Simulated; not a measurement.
CH3FSi, SMILES C[Si]F: the interaction energy of a dimer with the counterpoise correction, run with the DFT code, driven from Python.

The script, `dimer_ch3fsi.py`:
```python
# -*- coding: utf-8 -*-
import dft

FIRST = [
    ("C", (-0.3152, 0.3562, -0.174)),
    ("Si", (0.4456, -0.572, 1.1537)),
    ("F", (1.4083, -1.6316, 0.4644)),
    ("H", (-0.9794, 1.1549, 0.222)),
    ("H", (0.377, 0.9264, -0.8106)),
    ("H", (-0.9362, -0.2337, -0.8555)),
]
SECOND = [
    ("C", (0.5339, -0.3273, 5.1064)),
    ("Si", (-1.0864, -0.613, 5.8109)),
    ("F", (-1.9568, 0.6709, 5.4663)),
    ("H", (1.2021, -1.2015, 5.2656)),
    ("H", (0.5614, -0.2119, 4.0131)),
    ("H", (1.0717, 0.534, 5.5149)),
]

def energy(atoms, ghosts=()):
    molecule = dft.Crystal.molecule()
    for symbol, xyz in atoms:
        molecule = molecule.atom(symbol, xyz)
    calc = (
        molecule.calculation()
        .basis(gaussian="cc-pVDZ")
        .correlation("MP2")
    )
    deck = calc.input()
    if ghosts:
        deck = deck.set(dft.key.basis.gaussian.ghost_atoms, [{"symbol": s, "position_ang": list(xyz)} for s, xyz in ghosts])
    return dft.Session.from_dict(deck).plan().execute().report["free_energy_ev"]


def main():
    both = energy(FIRST + SECOND)
    alone = energy(FIRST) + energy(SECOND)
    ghosted = energy(FIRST, SECOND) + energy(SECOND, FIRST)
    print(f"dimer {both:.6f} eV")
    print(f"interaction, uncorrected   {(both - alone):8.3f} eV")
    print(f"interaction, counterpoise  {(both - ghosted):8.3f} eV")
    print(f"basis-set superposition    {(alone - ghosted):8.3f} eV")


if __name__ == "__main__":
    main()
```

How large is the interaction at this pose, and how much of it is basis-set superposition?

Uncorrected it is -0.028 eV, with the counterpoise correction 0.014 eV; the difference, 0.04 eV, is the superposition error. The sign changes with the correction, so this basis doesn't settle it.

The output:

Running `python dimer_ch3fsi.py` prints:
```text
dimer -23314.968448 eV
interaction, uncorrected     -0.028 eV
interaction, counterpoise     0.014 eV
basis-set superposition       0.043 eV
```

Reading the output:
- Total energies depend on the basis set; only differences at equal settings carry meaning.
- The dimer is a generated trial pose of unrelaxed monomers, not a minimum, so the figure is no binding energy, and the basis set is small.
- Hardware and time: 9.1 s on 1 thread of Arm Neoverse V1, with other jobs on the host, peak memory 0.31 GiB.

(A comment or docstring line of the script was reworded after the run, the code is as it ran; lines on the test bed's own set-up are left out of the output.)
